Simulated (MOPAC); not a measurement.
# PM6 run of CH5FOSSi (SMILES CO[SiH](F)S), part 2 of 2

MOPAC 23.2.5.

## Step 3: The doublet cation: a structure relaxation at PM6

The input, input.mop:

```
PM6 CHARGE=1 UHF DOUBLET CYCLES=300 GNORM=0.05 DISP AUX(PRECISION=6) THREADS=1
PM6 optimise

C -0.249468 1 -1.728563 1 0.377047 1
O -0.179972 1 -0.324546 1 0.304819 1
Si -0.094588 1 1.168587 1 -0.004771 1
F -0.958667 1 1.568226 1 -1.242737 1
S 1.884642 1 1.722619 1 -0.373047 1
H 0.781932 1 -2.111070 1 0.380255 1
H -0.772739 1 -1.977312 1 1.311960 1
H -0.806537 1 -2.085286 1 -0.501489 1
H -0.666188 1 1.821251 1 1.132251 1
H 1.683854 1 2.764411 1 -1.221722 1
```

Launch:

```
mopac input.mop
```

input.out:

```text
MOPAC v23.2.5
PM6 CALCULATION RESULTS

 *  PM6        - The PM6 Hamiltonian to be used
 *  DOUBLET    - SPIN STATE DEFINED AS A DOUBLET
 *  UHF        - UNRESTRICTED HARTREE-FOCK CALCULATION
 *
 *
 *
 *                 CHARGE ON SYSTEM = +1
 *
 *
 *
 *  THREADS=1  - MULTI-THREADING NOT USED
 *  CYCLES=    - DO A MAXIMUM OF 300 STEPS
 *  GNORM      - EXIT WHEN GRADIENT NORM DROPS BELOW 0.050
 *  AUX        - OUTPUT AUXILIARY INFORMATION
 *  DISP       - PRINT DISPERSION AND HYDROGEN BOND ENERGIES
PM6 CHARGE=1 UHF DOUBLET CYCLES=300 GNORM=0.05 DISP AUX(PRECISION=6) THREADS=1
 PM6 optimise

   ATOM   CHEMICAL          X               Y               Z
  NUMBER   SYMBOL      (ANGSTROMS)     (ANGSTROMS)     (ANGSTROMS)

     1       C         -0.24946800  *  -1.72856300  *   0.37704700  *
     2       O         -0.17997200  *  -0.32454600  *   0.30481900  *
     3      Si         -0.09458800  *   1.16858700  *  -0.00477100  *
     4       F         -0.95866700  *   1.56822600  *  -1.24273700  *
     5       S          1.88464200  *   1.72261900  *  -0.37304700  *
     6       H          0.78193200  *  -2.11107000  *   0.38025500  *
     7       H         -0.77273900  *  -1.97731200  *   1.31196000  *
     8       H         -0.80653700  *  -2.08528600  *  -0.50148900  *
     9       H         -0.66618800  *   1.82125100  *   1.13225100  *
    10       H          1.68385400  *   2.76441100  *  -1.22172200  *

          CARTESIAN COORDINATES

    NO.       ATOM           X           Y           Z

     1         C         -0.2495     -1.7286      0.3770
     2         O         -0.1800     -0.3245      0.3048
     3        Si         -0.0946      1.1686     -0.0048
     4         F         -0.9587      1.5682     -1.2427
     5         S          1.8846      1.7226     -0.3730
     6         H          0.7819     -2.1111      0.3803
     7         H         -0.7727     -1.9773      1.3120
     8         H         -0.8065     -2.0853     -0.5015
     9         H         -0.6662      1.8213      1.1323
    10         H          1.6839      2.7644     -1.2217

           Empirical Formula: C H5 O Si F S  =    10 atoms

      MOLECULAR POINT GROUP   :   C1

 DOUBLET STATE CALCULATION

          UHF CALCULATION, NO. OF ALPHA ELECTRONS =   16
                           NO. OF BETA  ELECTRONS =   15

          Geometry optimization using EF

          DIAGONAL MATRIX USED AS START HESSIAN

 CYCLE:     1 TIME:   0.023 TIME LEFT:  2.00D  GRAD.:    85.658 HEAT:  17.35316
 CYCLE:     2 TIME:   0.000 TIME LEFT:  2.00D  GRAD.:    76.191 HEAT:  15.56904
 CYCLE:     3 TIME:   0.008 TIME LEFT:  2.00D  GRAD.:    53.761 HEAT:  14.40398
 CYCLE:     4 TIME:   0.008 TIME LEFT:  2.00D  GRAD.:    50.106 HEAT:  14.02990
 CYCLE:     5 TIME:   0.008 TIME LEFT:  2.00D  GRAD.:    38.038 HEAT:  13.48384
 CYCLE:     6 TIME:   0.008 TIME LEFT:  2.00D  GRAD.:    14.633 HEAT:  12.93599
 CYCLE:     7 TIME:   0.008 TIME LEFT:  2.00D  GRAD.:    21.464 HEAT:  12.91093
 CYCLE:     8 TIME:   0.008 TIME LEFT:  2.00D  GRAD.:    19.555 HEAT:  12.80280
 CYCLE:     9 TIME:   0.000 TIME LEFT:  2.00D  GRAD.:    13.485 HEAT:  12.66330
 CYCLE:    10 TIME:   0.008 TIME LEFT:  2.00D  GRAD.:     5.353 HEAT:  12.52891
[... 122 lines of further cycles ...]
 CYCLE:   133 TIME:   0.016 TIME LEFT:  2.00D  GRAD.:     0.269 HEAT:  12.04135
 CYCLE:   134 TIME:   0.008 TIME LEFT:  2.00D  GRAD.:     1.215 HEAT:  12.04279
 CYCLE:   135 TIME:   0.008 TIME LEFT:  2.00D  GRAD.:     0.165 HEAT:  12.04132
 CYCLE:   136 TIME:   0.016 TIME LEFT:  2.00D  GRAD.:     0.236 HEAT:  12.04129
 CYCLE:   137 TIME:   0.000 TIME LEFT:  2.00D  GRAD.:     0.187 HEAT:  12.04132
 CYCLE:   138 TIME:   0.008 TIME LEFT:  2.00D  GRAD.:     0.119 HEAT:  12.04126
 CYCLE:   139 TIME:   0.008 TIME LEFT:  2.00D  GRAD.:     1.160 HEAT:  12.04202
 CYCLE:   140 TIME:   0.008 TIME LEFT:  2.00D  GRAD.:     0.192 HEAT:  12.04125
 CYCLE:   141 TIME:   0.016 TIME LEFT:  2.00D  GRAD.:     0.309 HEAT:  12.04125
 CYCLE:   142 TIME:   0.000 TIME LEFT:  2.00D  GRAD.:     0.054 HEAT:  12.04123

 HEAT OF FORMATION IS ESSENTIALLY STATIONARY

 -------------------------------------------------------------------------------
 PM6 CHARGE=1 UHF DOUBLET CYCLES=300 GNORM=0.05 DISP AUX(PRECISION=6) THREADS=1
 PM6 optimise

     GEOMETRY OPTIMISED USING EIGENVECTOR FOLLOWING (EF).
     SCF FIELD WAS ACHIEVED

                              PM6 CALCULATION

          FINAL HEAT OF FORMATION =         12.04122 KCAL/MOL =      50.38047 KJ/MOL

          TOTAL ENERGY            =     -27581.77714 KCAL/MOL = ELECTRONIC ENERGY + CORE-CORE REPULSION
          ENERGY OF ATOMS         =      27593.81836 KCAL/MOL
                              SUM =         12.04122 KCAL/MOL
          DISPERSION ENERGY       =          0.00000 KCAL/MOL
                              SUM =         12.04122 KCAL/MOL = FINAL HEAT OF FORMATION

          TOTAL ENERGY            =      -1196.05906 EV
          ELECTRONIC ENERGY       =      -3342.43445 EV
          CORE-CORE REPULSION     =       2146.37539 EV
          COSMO AREA              =        136.76 SQUARE ANGSTROMS
          COSMO VOLUME            =        126.66 CUBIC ANGSTROMS

          GRADIENT NORM           =          0.05397          =       0.01707 PER ATOM
          IONIZATION POTENTIAL    =         15.167694 EV
          ALPHA SOMO LUMO (EV)    =        -15.652 -5.987
          BETA  SOMO LUMO (EV)    =        -15.168 -8.079
          NO. OF ALPHA ELECTRONS  =         16
          NO. OF BETA  ELECTRONS  =         15
          MOLECULAR WEIGHT        =        112.1938         POINT GROUP:  C1

          MOLECULAR DIMENSIONS (Angstroms)

            Atom       Atom       Distance
            H    10    H     7     5.41206
            H     6    H     9     4.06427
            S     5    F     4     2.42700

          SCF CALCULATIONS        =        160

          WALL-CLOCK TIME         =      1.328 SECONDS
          COMPUTATION TIME        =      1.333 SECONDS

   ATOM   CHEMICAL          X               Y               Z
  NUMBER   SYMBOL      (ANGSTROMS)     (ANGSTROMS)     (ANGSTROMS)

     1       C         -0.19335809  *  -1.75884885  *   0.32866410  *
     2       O         -0.12266531  *  -0.33589511  *   0.28033674  *
     3      Si         -0.22429138  *   1.16674570  *   0.06302071  *
     4       F         -0.95539110  *   1.69367985  *  -1.19658467  *
     5       S          1.81967851  *   1.88185332  *  -0.34841815  *
     6       H          0.83326800  *  -2.12985735  *   0.46116033  *
     7       H         -0.82999670  *  -2.01522996  *   1.19241503  *
     8       H         -0.64000678  *  -2.10418378  *  -0.61673289  *
     9       H         -0.64242245  *   1.82738878  *   1.25122188  *
    10       H          2.11430166  *   1.55062312  *  -1.61938134  *

                             CARTESIAN COORDINATES

   1    C       -0.193358094    -1.758848845     0.328664100
   2    O       -0.122665309    -0.335895107     0.280336737
   3   Si       -0.224291378     1.166745705     0.063020714
   4    F       -0.955391102     1.693679848    -1.196584667
   5    S        1.819678515     1.881853323    -0.348418146
   6    H        0.833268001    -2.129857353     0.461160332
   7    H       -0.829996698    -2.015229957     1.192415035
   8    H       -0.640006778    -2.104183781    -0.616732892
   9    H       -0.642422449     1.827388776     1.251221881
  10    H        2.114301664     1.550623120    -1.619381339

           Empirical Formula: C H5 O Si F S  =    10 atoms

      MOLECULAR POINT GROUP   :   C1

          ALPHA EIGENVALUES
 -45.47544 -35.53282 -35.10526 -29.92582 -23.30135 -21.20048 -21.00018 -20.73370
 -20.26684 -20.05219 -19.68052 -17.29528 -16.93302 -16.77186 -16.07423 -15.65232
  -5.98687  -5.41752  -4.82395  -4.72757  -4.59761  -4.44340  -4.01059  -3.67732
  -3.10842  -2.71064  -2.55357  -2.38676  -1.99767  -0.59968   0.70607   1.06840
   1.18213   1.19486   1.68194

           BETA EIGENVALUES
 -45.46394 -35.07482 -31.33668 -29.84127 -23.26432 -21.17457 -20.94101 -20.71812
 -20.24644 -20.03402 -19.32924 -17.09595 -16.74576 -16.65277 -15.16769  -8.07881
  -6.11383  -5.34179  -4.77874  -4.68394  -4.52038  -4.49457  -3.95846  -3.61694
  -3.09664  -2.64129  -2.43442  -2.34387  -1.92245  -0.59180   0.69362   1.07133
   1.18284   1.19572   1.68586

              NET ATOMIC CHARGES AND DIPOLE CONTRIBUTIONS

  ATOM NO.   TYPE          CHARGE      No. of ELECS.   s-Pop       p-Pop       d-Pop
    1          C          -0.110460        4.1105     1.11391     2.99655
    2          O          -0.383017        6.3830     1.60207     4.78095
    3         Si           0.712471        3.2875     0.97663     1.07944     1.23146
    4          F          -0.271044        7.2710     1.92563     5.34541
    5          S           0.316148        5.6839     1.87885     3.65066     0.15434
    6          H           0.161692        0.8383     0.83831
    7          H           0.175476        0.8245     0.82452
    8          H           0.167670        0.8323     0.83233
    9          H           0.035902        0.9641     0.96410
   10          H           0.195160        0.8048     0.80484
 DIPOLE           X         Y         Z       TOTAL
 POINT-CHG.     3.568    -1.187     1.104     3.919
 HYBRID         0.320     0.461    -0.945     1.100
 SUM            3.888    -0.726     0.159     3.958

          ATOMIC ORBITAL ELECTRON POPULATIONS

     Atom    s        px        py        pz      x^2-y^2     xz        z^2       yz        xy
    1  C   1.11391   1.16286   0.66139   1.17231
    2  O   1.60207   1.71705   1.33609   1.72781
    3 Si   0.97663   0.32164   0.33761   0.42019   0.21558   0.17229   0.24079   0.35414   0.24865
    4  F   1.92563   1.80197   1.81618   1.72726
    5  S   1.87885   1.41030   1.12344   1.11692   0.01965   0.01017   0.07799   0.02326   0.02327
    6  H   0.83831
    7  H   0.82452
    8  H   0.83233
    9  H   0.96410
   10  H   0.80484

                    (SZ)    =    0.500000
                    (S**2)  =    0.760008

          ATOMIC ORBITAL SPIN POPULATIONS

    Atom   Total    s     px     py     pz   x^2-y^2  xz     z^2    yz     xy
         Atomic
    1  C -0.0010 -0.000  0.000 -0.001 -0.000
    2  O  0.0157  0.002  0.012  0.001  0.001
    3 Si -0.0272 -0.002 -0.013  0.003 -0.002 -0.002 -0.002 -0.003 -0.001 -0.005
    4  F  0.0045  0.000  0.002  0.002  0.000
    5  S  1.0367  0.028  0.186  0.728  0.122 -0.005 -0.001 -0.011 -0.004 -0.007
    6  H  0.0003  0.000
    7  H  0.0003  0.000
    8  H  0.0004  0.000
    9  H -0.0045 -0.005
   10  H -0.0252 -0.025

 *                    *
 * JOB ENDED NORMALLY *
 *                    *

 TOTAL JOB TIME:             1.34 SECONDS

 == MOPAC DONE ==
```

Run time: 1.6 s. Hardware: 1 thread of Arm Neoverse N1, shared host.

The path in brief:

```
step  energy from the first frame kept (eV)  largest force (eV/Å)
   0                                 0.0000                3.0865
   6                                -0.1926                0.5821
  12                                -0.2142                0.0626
  18                                -0.2175                0.0325
  24                                -0.2182                0.0339
  30                                -0.2193                0.0284
  36                                -0.2213                0.0184
  42                                -0.2245                0.1444
  48                                -0.2268                0.0578
  54                                -0.2273                0.0177
  60                                -0.2285                0.0161
  66                                -0.2290                0.0068
  72                                -0.2295                0.1103
  78                                -0.2299                0.0339
  84                                -0.2302                0.0122
  90                                -0.2303                0.0050
  96                                -0.2303                0.0093
 102                                -0.2303                0.0016
 108                                -0.2303                0.0015
 114                                -0.2303                0.0019
 120                                -0.2303                0.0102
 126                                -0.2303                0.0060
 132                                -0.2303                0.0068
 138                                -0.2303                0.0213
 141                                -0.2303                0.0012
```

After the run. Bond lengths: C1–O2 1.426 Å, O2–Si3 1.522 Å, Si3–F4 1.549 Å, Si3–S5 2.204 Å, C1–H6 1.100 Å, C1–H7 1.103 Å, C1–H8 1.101 Å, Si3–H9 1.422 Å, S5–H10 1.346 Å. Some angles: C1–O2–Si3 170.8°, O2–Si3–F4 118.9°, O2–Si3–S5 106.6°, F4–Si3–S5 100.1°, O2–C1–H6 107.1°, O2–C1–H7 106.7°, O2–C1–H8 107.7°, O2–Si3–H9 111.0°, F4–Si3–H9 112.5°, S5–Si3–H9 106.1°.

## Step 4: Summary of results

The summary covers parts 1 to 2.

At PM6:

| quantity | value |
| --- | --- |
| run 1, PM6: total energy at the end | -44.27510 Eh |
| run 1, PM6: dipole moment | 2.72 D |
| run 1, PM6: HOMO energy | -9.32 eV |
| run 1, PM6: LUMO energy | 0.21 eV |
| run 1, PM6: HOMO–LUMO gap | 9.53 eV |
| run 1, PM6: heat of formation | -189.2 kcal/mol |
| doublet cation: total energy at the end | -43.95436 Eh |
| doublet cation: HOMO energy (over α and β) | -15.17 eV |
| doublet cation: LUMO energy (over α and β) | -8.08 eV |
| doublet cation: heat of formation | 12.0 kcal/mol |
| doublet cation: ⟨S²⟩ | 0.760 |
| adiabatic ionisation energy (to the doublet cation, no zero-point term) | 8.728 eV |

**Reading.** The adiabatic ionisation energy (to the doublet cation, no zero-point term) is 8.73 eV (842 kJ/mol). The optimisation (run 1, PM6) took 88 steps and changed the energy by -0.570 eV. The optimisation (doublet cation) took 141 steps and changed the energy by -0.230 eV.
